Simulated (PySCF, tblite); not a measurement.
**C₅H₁₄BNS: geometry, infrared bands and NMR shifts**

Wanted: the infrared bands and NMR shifts of C₅H₁₄BNS (`C=CCN[BH2-][S+](C)C`), by calculation.

Computed with tblite 0.8.0 and PySCF 2.14.0, with density-fitted response routines of our own, on a single molecule in the gas phase. Atoms count from 0, in the outputs and in this text.

## (1) The starting structure

22 atoms, charge 0, multiplicity 1; geometry from: force field or distance geometry start.

Bonds of the start (Å): C0–C1 1.33, C1–C2 1.47, C2–N3 1.47, N3–B4 1.53, B4–S5 1.83, S5–C6 1.77, S5–C7 1.78, C0–H8 1.10, C0–H9 1.09, C1–H10 1.11, C2–H11 1.12, C2–H12 1.11, N3–H13 1.04, B4–H14 1.20, B4–H15 1.19, C6–H16 1.10, C6–H17 1.09, C6–H18 1.11, C7–H19 1.11, C7–H20 1.11, C7–H21 1.11.

## (2) Relaxing the molecule with GFN2-xTB

What the job is given:

```
{"job": {"kind": "relax", "xc": "GFN2-xTB", "basis": "xTB"}, "charge": 0, "multiplicity": 1}
C      4.004100     0.955800     0.065400
C      3.198200     0.133000     0.729400
C      1.983300    -0.366200     0.079600
N      0.743100    -0.001900     0.770500
B     -0.353300    -0.626100    -0.090900
S     -2.050900    -0.112000     0.374500
C     -3.134300    -1.437400    -0.088300
C     -2.548300     1.439200    -0.337100
H      3.739700     1.263400    -0.956300
H      4.917900     1.362800     0.495600
H      3.487600    -0.163500     1.760700
H      1.950300    -1.481400     0.020000
H      1.862800     0.066000    -0.938200
H      0.613700     1.021100     0.861100
H     -0.079100    -0.343000    -1.222700
H     -0.256700    -1.805100     0.029800
H     -2.535000    -2.273400    -0.487600
H     -3.872600    -1.143700    -0.838200
H     -3.651300    -1.776700     0.839400
H     -3.316100     1.273300    -1.121400
H     -3.011000     2.054900     0.468900
H     -1.702600     1.980600    -0.815700
```

Command:

```console
$ OMP_NUM_THREADS=1 python probes_run.py task.json out
```

This one command runs all jobs of the session in turn.

Log:

```text
step      E/eV     max force
  0    -684.56930    2.679
  1    -684.87929    1.668
  2    -685.03636    0.774
  3    -685.09291    0.832
  4    -685.14332    0.467
  5    -685.18090    0.461
  6    -685.22804    0.510
  7    -685.28585    0.700
  8    -685.34697    0.582
  9    -685.38928    0.406
 10    -685.41460    0.361
 11    -685.43217    0.283
 12    -685.44435    0.247
 13    -685.45404    0.229
 14    -685.46244    0.205
 15    -685.46996    0.197
 16    -685.47663    0.253
 17    -685.48234    0.217
 18    -685.48779    0.159
 19    -685.49324    0.185
 20    -685.49820    0.156
 21    -685.50257    0.175
 22    -685.50656    0.153
 23    -685.51036    0.148
 24    -685.51416    0.137
 25    -685.51812    0.189
 26    -685.52261    0.206
 27    -685.52778    0.178
 28    -685.53319    0.165
 29    -685.53843    0.187
 30    -685.54377    0.184
 31    -685.55037    0.187
 32    -685.55899    0.242
 33    -685.56875    0.236
 34    -685.57833    0.235
 35    -685.58998    0.301
 36    -685.60790    0.419
 37    -685.62035    0.700
 38    -685.64321    0.497
 39    -685.66528    0.408
 40    -685.69524    0.439
 41    -685.71809    0.580
 42    -685.75991    0.736
 43    -685.77064    0.947
 44    -685.83831    0.467
 45    -685.88382    0.701
 46    -685.93528    0.822
 47    -686.00126    0.732
 48    -686.05901    0.727
 49    -686.08579    0.524
 50    -686.09968    0.480
 51    -686.12189    0.323
 52    -686.14961    0.262
 53    -686.17339    0.260
 54    -686.19476    0.395
 55    -686.21121    0.277
 56    -686.22948    0.228
 57    -686.25008    0.252
 58    -686.26750    0.283
 59    -686.28127    0.380
 60    -686.29038    0.348
 61    -686.30069    0.315
 62    -686.31205    0.204
 63    -686.32145    0.216
 64    -686.33137    0.260
 65    -686.33899    0.217
 66    -686.34653    0.214
 67    -686.35351    0.200
 68    -686.35917    0.229
 69    -686.36302    0.255
 70    -686.36720    0.162
 71    -686.37020    0.129
 72    -686.37229    0.120
 73    -686.37437    0.100
 74    -686.37610    0.080
 75    -686.37758    0.085
 76    -686.37882    0.080
 77    -686.37992    0.076
 78    -686.38092    0.092
 79    -686.38207    0.100
 80    -686.38336    0.106
 81    -686.38471    0.088
 82    -686.38582    0.071
 83    -686.38683    0.075
 84    -686.38806    0.074
 85    -686.38953    0.086
 86    -686.39076    0.076
 87    -686.39166    0.064
 88    -686.39236    0.067
 89    -686.39309    0.052
 90    -686.39389    0.064
 91    -686.39496    0.079
 92    -686.39611    0.089
 93    -686.39788    0.089
 94    -686.39990    0.102
 95    -686.40203    0.116
 96    -686.40337    0.138
 97    -686.40530    0.119
 98    -686.40734    0.099
 99    -686.41036    0.246
100    -686.41214    0.148
101    -686.41347    0.061
102    -686.41424    0.070
103    -686.41480    0.056
104    -686.41561    0.042
105    -686.41593    0.040
106    -686.41638    0.038
107    -686.41673    0.043
108    -686.41715    0.046
109    -686.41764    0.042
110    -686.41819    0.056
111    -686.41864    0.041
112    -686.41899    0.043
113    -686.41934    0.045
114    -686.41981    0.059
115    -686.42045    0.060
116    -686.42116    0.052
117    -686.42186    0.067
118    -686.42265    0.071
119    -686.42383    0.081
120    -686.42560    0.105
121    -686.42746    0.103
122    -686.42906    0.085
123    -686.43044    0.067
124    -686.43146    0.070
125    -686.43225    0.067
126    -686.43298    0.058
127    -686.43368    0.063
128    -686.43429    0.046
129    -686.43464    0.059
130    -686.43506    0.049
131    -686.43547    0.052
132    -686.43600    0.042
133    -686.43666    0.045
134    -686.43750    0.054
135    -686.43836    0.057
136    -686.43916    0.073
137    -686.43988    0.070
138    -686.44056    0.051
139    -686.44094    0.037
140    -686.44121    0.044
141    -686.44144    0.035
142    -686.44160    0.028
143    -686.44172    0.032
144    -686.44198    0.034
145    -686.44225    0.041
146    -686.44255    0.036
147    -686.44285    0.036
148    -686.44321    0.045
149    -686.44369    0.064
150    -686.44431    0.091
151    -686.44510    0.083
152    -686.44608    0.055
153    -686.44710    0.055
154    -686.44797    0.061
155    -686.44880    0.064
156    -686.44944    0.064
157    -686.45033    0.070
158    -686.45151    0.071
159    -686.45304    0.080
160    -686.45385    0.046
161    -686.45434    0.044
162    -686.45463    0.049
163    -686.45501    0.040
164    -686.45538    0.032
165    -686.45576    0.038
166    -686.45597    0.043
167    -686.45646    0.041
168    -686.45698    0.040
169    -686.45752    0.051
170    -686.45803    0.050
171    -686.45850    0.064
172    -686.45896    0.041
173    -686.45933    0.035
174    -686.45957    0.033
175    -686.45972    0.029
176    -686.45990    0.027
177    -686.46010    0.029
178    -686.46037    0.045
179    -686.46070    0.050
180    -686.46114    0.044
181    -686.46165    0.050
182    -686.46222    0.055
183    -686.46279    0.056
184    -686.46337    0.063
185    -686.46385    0.054
186    -686.46417    0.038
187    -686.46438    0.038
188    -686.46457    0.037
189    -686.46478    0.041
190    -686.46507    0.061
191    -686.46549    0.064
192    -686.46610    0.060
193    -686.46688    0.072
194    -686.46780    0.073
195    -686.46873    0.076
196    -686.46964    0.068
197    -686.47047    0.057
198    -686.47129    0.056
199    -686.47213    0.085
200    -686.47217    0.165
201    -686.47350    0.073
202    -686.47411    0.054
203    -686.47521    0.044
204    -686.47590    0.066
205    -686.47677    0.085
206    -686.47727    0.129
207    -686.47815    0.068
208    -686.47868    0.048
209    -686.47931    0.028
210    -686.47950    0.039
211    -686.47966    0.031
212    -686.47982    0.022
213    -686.47990    0.021
214    -686.48001    0.023
215    -686.48012    0.025
216    -686.48024    0.020
217    -686.48035    0.019
218    -686.48043    0.020
219    -686.48050    0.021
220    -686.48060    0.020
221    -686.48072    0.029
222    -686.48087    0.032
223    -686.48104    0.031
224    -686.48126    0.038
225    -686.48159    0.040
226    -686.48205    0.040
227    -686.48254    0.041
228    -686.48304    0.041
229    -686.48355    0.047
230    -686.48409    0.046
231    -686.48447    0.036
232    -686.48466    0.024
233    -686.48477    0.019
234    -686.48484    0.014
235    -686.48490    0.013
236    -686.48494    0.010
```

Step by step: (not every step is listed)

| step | energy from step 0 (eV) | largest force (eV/Å) |
| --- | --- | --- |
| 0 | 0.0000 | 2.6787 |
| 1 | -0.3100 | 1.6676 |
| 2 | -0.4671 | 0.7738 |
| 3 | -0.5236 | 0.8321 |
| 4 | -0.5740 | 0.4669 |
| 5 | -0.6116 | 0.4607 |
| 6 | -0.6587 | 0.5096 |
| 7 | -0.7165 | 0.6995 |
| 8 | -0.7777 | 0.5819 |
| 30 | -0.9745 | 0.1842 |
| 52 | -1.5803 | 0.2620 |
| 74 | -1.8068 | 0.0801 |
| 96 | -1.8341 | 0.1377 |
| 118 | -1.8533 | 0.0715 |
| 140 | -1.8719 | 0.0444 |
| 162 | -1.8853 | 0.0487 |
| 184 | -1.8941 | 0.0628 |
| 206 | -1.9080 | 0.1294 |
| 228 | -1.9137 | 0.0410 |
| 231 | -1.9152 | 0.0361 |
| 232 | -1.9154 | 0.0237 |
| 233 | -1.9155 | 0.0190 |
| 234 | -1.9155 | 0.0140 |
| 235 | -1.9156 | 0.0132 |
| 236 | -1.9156 | 0.0099 |

Distances of close pairs at the start and the end, largest changes first:

| bond | before (Å) | after (Å) | change (Å) |
| --- | --- | --- | --- |
| B4–S5 | 1.834 | 4.109 | +2.276 |
| N3–B4 | 1.528 | 1.375 | -0.153 |
| S5–C6 | 1.773 | 1.812 | +0.039 |
| C1–C2 | 1.465 | 1.502 | +0.037 |
| S5–C7 | 1.778 | 1.814 | +0.036 |
| C6–H18 | 1.115 | 1.085 | -0.030 |
| C1–H10 | 1.111 | 1.082 | -0.030 |
| C7–H20 | 1.115 | 1.087 | -0.028 |

The end geometry stands in the next job.

## (3) Vibrational analysis with GFN2-xTB

What the job is given:

```
{"job": {"kind": "ir", "xc": "GFN2-xTB", "basis": "xTB"}, "charge": 0, "multiplicity": 1}
C      2.897497     1.141751     1.026267
C      1.910031     0.318501     0.729710
C      1.964045    -0.695204    -0.377339
N      0.998983    -0.375003    -1.413432
B     -0.054948    -1.140797    -1.852404
S     -1.742069     0.345392     1.587397
C     -2.699250    -1.005940     0.851448
C     -1.787523     1.499825     0.188958
H      3.838500     1.116562     0.499113
H      2.816544     1.867576     1.817378
H      0.971364     0.361387     1.265164
H      1.719826    -1.685074     0.015604
H      2.974003    -0.724911    -0.806051
H      1.177938     0.539045    -1.806315
H     -0.751888    -0.713517    -2.695371
H     -0.234212    -2.198614    -1.377732
H     -2.193758    -1.351750    -0.046604
H     -3.701021    -0.653181     0.620179
H     -2.746258    -1.801511     1.587373
H     -1.395144     0.999697    -0.692567
H     -2.810311     1.828385     0.025118
H     -1.162759     2.346765     0.452471
```

Log:

```text
mode    cm-1     km/mol
  1      14.9      2.54
  2      30.2      0.63
  3      39.3      2.44
  4      51.3      0.58
  5      61.5      2.71
  6      77.0      1.31
  7      85.9      3.36
  8     128.0      8.90
  9     165.0      0.04
 10     181.9      0.91
 11     265.6      0.35
 12     292.1      2.78
 13     355.0      3.12
 14     433.8      2.34
 15     480.2     14.25
 16     653.5      2.36
 17     720.9      1.10
 18     746.9     15.24
 19     773.0    108.77
 20     866.4     71.11
 21     872.7     63.35
 22     898.4      0.77
 23     904.1      6.39
 24     912.0      2.43
 25     935.1      0.08
 26     972.2      1.66
 27     975.8      4.30
 28    1012.5     21.01
 29    1026.1      3.01
 30    1042.1     37.30
 31    1126.0      9.69
 32    1172.1     24.39
 33    1197.6     10.13
 34    1264.9      9.29
 35    1295.0     12.99
 36    1316.7      4.34
 37    1324.0      1.72
 38    1331.1      7.61
 39    1413.8      0.19
 40    1446.7      8.43
 41    1448.6      0.15
 42    1454.7      0.28
 43    1456.3     10.69
 44    1460.0      5.47
 45    1483.8    121.66
 46    1716.1      8.31
 47    2591.2    164.90
 48    2616.5    187.89
 49    2903.7     68.19
 50    2971.7     23.19
 51    3017.3      6.14
 52    3019.3     15.35
 53    3023.0      5.41
 54    3024.8      1.21
 55    3061.9      5.49
 56    3065.5      6.30
 57    3070.5      1.94
 58    3090.0     33.87
 59    3123.4     41.81
 60    3421.8      4.14
```

The strongest bands and the atoms that carry them (share of the mass-weighted mode):

| cm⁻¹ | km/mol | atoms |
| --- | --- | --- |
| 773 | 108.8 | H13 65 %, H14 17 % |
| 866 | 71.1 | H14 31 %, H15 31 %, B4 20 % |
| 873 | 63.4 | H15 33 %, H14 30 %, B4 19 % |
| 1484 | 121.7 | N3 46 %, B4 28 %, H13 11 % |
| 2591 | 164.9 | H14 65 %, H15 31 % |
| 2616 | 187.9 | H15 62 %, H14 27 %, B4 11 % |
| 2904 | 68.2 | H12 93 % |
| 3123 | 41.8 | H9 77 %, H8 12 % |

The optimised geometry no longer has the bonds of the starting formula, so what follows describes that rearranged structure.

## (4) Shielding tensors: PBE0/pcSseg-1

The job, as its differences from that of step 3:

```diff
@@ -1,2 +1,2 @@
-{"job": {"kind": "ir", "xc": "GFN2-xTB", "basis": "xTB"}, "charge": 0, "multiplicity": 1}
+{"job": {"kind": "nmr", "xc": "PBE0", "basis": "pcSseg-1"}, "charge": 0, "multiplicity": 1}
 C      2.897497     1.141751     1.026267
```

Method: GIAO PBE0/pcSseg-1 NMR shielding, non-relativistic, gas phase.

Log:

```text
coarse grid: 17888 points
cycle   1  E = -676.1064297563  dE =  4.940e-01  |g| = 4.108e-01  |ddm| = 3.931e+00
cycle   2  E = -676.1186656237  dE = -1.224e-02  |g| = 3.766e-01  |ddm| = 7.374e-01
cycle   3  E = -676.1535282840  dE = -3.486e-02  |g| = 6.459e-02  |ddm| = 3.258e-01
cycle   4  E = -676.1543137355  dE = -7.855e-04  |g| = 2.950e-02  |ddm| = 6.736e-02
cycle   5  E = -676.1544936031  dE = -1.799e-04  |g| = 7.158e-03  |ddm| = 2.205e-02
cycle   6  E = -676.1545048998  dE = -1.130e-05  |g| = 2.367e-03  |ddm| = 7.790e-03
cycle   7  E = -676.1545061441  dE = -1.244e-06  |g| = 7.423e-04  |ddm| = 2.466e-03
final grid: 165200 points
cycle   8  E = -676.2024726679  dE = -4.841e-05  |g| = 1.081e-02  |ddm| = 3.542e-02
cycle   9  E = -676.2024567662  dE =  1.590e-05  |g| = 1.358e-02  |ddm| = 1.869e-02
cycle  10  E = -676.2025010867  dE = -4.432e-05  |g| = 1.878e-03  |ddm| = 1.105e-02
cycle  11  E = -676.2025019186  dE = -8.319e-07  |g| = 3.500e-04  |ddm| = 1.440e-03
cycle  12  E = -676.2025019478  dE = -2.926e-08  |g| = 1.063e-04  |ddm| = 3.998e-04
cycle  13  E = -676.2025019506  dE = -2.781e-09  |g| = 3.197e-05  |ddm| = 1.169e-04
cycle  14  E = -676.2025019508  dE = -2.260e-10  |g| = 1.065e-05  |ddm| = 3.339e-05
converged SCF energy = -676.2025019508

GIAO shielding tensors (ppm)
atom      isotropic    diamagn.    paramagn.     s11        s22        s33       span
  0 C       64.501     253.502    -189.000    -46.363     81.113    158.754    205.116
  1 C       36.641     257.663    -221.022    -85.685     41.527    154.083    239.768
  2 C      126.704     244.534    -117.830    108.074    122.917    149.123     41.049
  3 N      106.573     323.677    -217.105    -18.989    140.858    197.848    216.837
  4 B       65.275     198.914    -133.639     29.233     46.253    120.338     91.105
  5 S      595.814    1059.045    -463.232    468.639    527.882    790.921    322.282
  6 C      164.235     252.739     -88.504    148.265    159.487    184.952     36.687
  7 C      163.261     253.665     -90.405    148.936    158.639    182.207     33.270
  8 H       26.317      29.989      -3.672     22.962     25.774     30.216      7.254
  9 H       26.406      30.809      -4.402     23.598     25.096     30.524      6.926
 10 H       24.219      34.336     -10.117     21.143     22.627     28.887      7.745
 11 H       27.606      30.695      -3.090     25.657     26.841     30.319      4.662
 12 H       27.946      29.335      -1.389     23.931     27.145     32.761      8.830
 13 H       27.081      34.440      -7.359     23.379     27.773     30.091      6.712
 14 H       26.987      31.627      -4.640     24.183     27.431     29.347      5.164
 15 H       26.900      32.565      -5.665     23.248     27.855     29.597      6.349
 16 H       29.599      33.243      -3.644     23.152     29.146     36.500     13.347
 17 H       29.723      29.705       0.018     24.544     27.384     37.240     12.696
 18 H       29.844      30.407      -0.563     25.281     26.364     37.889     12.608
 19 H       29.587      35.153      -5.566     24.182     28.260     36.319     12.137
 20 H       29.649      30.828      -1.179     24.216     27.508     37.221     13.005
 21 H       29.979      32.693      -2.714     25.748     26.986     37.205     11.457
```

It took 2.2 min on 1 thread of Intel Xeon at 2.50GHz, shared host; peak memory 1 GiB.

Shifts follow as δ = σ(reference) − σ, with reference shieldings (ppm) from runs at the same level and on the same kind of geometry: ¹H TMS 31.72, ¹³C TMS 186.9, ¹⁵N NH3 267.7, ¹¹B BF3·OEt2 100.1, ³³S CS2 504. The references are single molecules in the gas phase, so shifts against H2O, NH3 or PH3 are not on the usual liquid scales. Each atom is listed at this fixed geometry, with no averaging over motion; a spectrum would average atoms that exchange fast.

| atoms | σ (ppm) | δ (ppm) |
| --- | --- | --- |
| C1 | 36.6 | 150.3 |
| C0 | 64.5 | 122.4 |
| C2 | 126.7 | 60.2 |
| C7 | 163.3 | 23.7 |
| C6 | 164.2 | 22.7 |
| H10 | 24.22 | 7.50 |
| H8 | 26.32 | 5.40 |
| H9 | 26.41 | 5.31 |
| H15 | 26.90 | 4.82 |
| H14 | 26.99 | 4.73 |
| H13 | 27.08 | 4.64 |
| H11 | 27.61 | 4.11 |
| H12 | 27.95 | 3.77 |
| H19 | 29.59 | 2.13 |
| H16 | 29.60 | 2.12 |
| H20 | 29.65 | 2.07 |
| H17 | 29.72 | 1.99 |
| H18 | 29.84 | 1.87 |
| H21 | 29.98 | 1.74 |
| N3 | 106.6 | 161.2 |
| B4 | 65.3 | 34.8 |
| S5 | 596 | -92 |

Charges from the same density, by scheme (e):

| atoms | Mulliken | IAO | Hirshfeld | ESP fit |
| --- | --- | --- | --- | --- |
| C0 | -0.15 | -0.32 | -0.10 | -0.49 |
| C1 | -0.28 | -0.14 | -0.05 | -0.15 |
| C2 | 0.03 | -0.15 | -0.01 | 0.11 |
| N3 | -0.49 | -0.34 | -0.15 | -0.35 |
| B4 | 0.10 | -0.06 | 0.08 | 0.03 |
| S5 | -0.12 | 0.08 | 0.01 | -0.16 |
| C6 | -0.39 | -0.50 | -0.12 | -0.40 |
| C7 | -0.39 | -0.50 | -0.12 | -0.49 |

Mayer bond orders: C0–C1 1.98, C1–C2 1.04, C2–N3 0.94, N3–B4 1.38, B4–S5 0.00, S5–C6 1.00, S5–C7 1.00.

## (5) Results

| quantity | value |
| --- | --- |
| strongest single infrared mode (GFN2-xTB) | 2616 cm⁻¹, 188 km/mol |
| zero-point energy (GFN2-xTB) | 114.2 kcal/mol |
| ¹³C shifts against TMS (PBE0/pcSseg-1) | 150.3, 122.4, 60.2, 23.7, 22.7 ppm |
| ¹H shifts against TMS (PBE0/pcSseg-1) | 7.50, 5.40, 5.31, 4.82, 4.73, 4.64, 4.11, 3.77, 2.13, 2.12, 2.07, 1.99, 1.87, 1.74 ppm |
| ¹⁵N shifts against NH3 (PBE0/pcSseg-1) | 161.2 ppm |
| ¹¹B shifts against BF3·OEt2 (PBE0/pcSseg-1) | 34.8 ppm |
| ³³S shifts against CS2 (PBE0/pcSseg-1) | -92 ppm |

What this shows: The optimisation took 236 steps and gained 1.916 eV; among the bonded pairs, B4–S5 changed most, from 1.834 to 4.109 Å. All 60 modes are real, so the xTB geometry is a minimum. The strongest single mode, at 2616 cm⁻¹, moves mainly H15. GFN2-xTB is a fitted tight-binding method: band positions and strengths are rough. Its intensities can rank the bands wrongly. The structure rearranged or came apart on optimisation; the results belong to the end geometry, not to the formula as drawn. Shifts at one fixed geometry are not the observed spectrum, which averages over the motion. At PBE0/pcSseg-1: The widest tensor belongs to S5: span 322 ppm, with a paramagnetic part of -463 ppm.
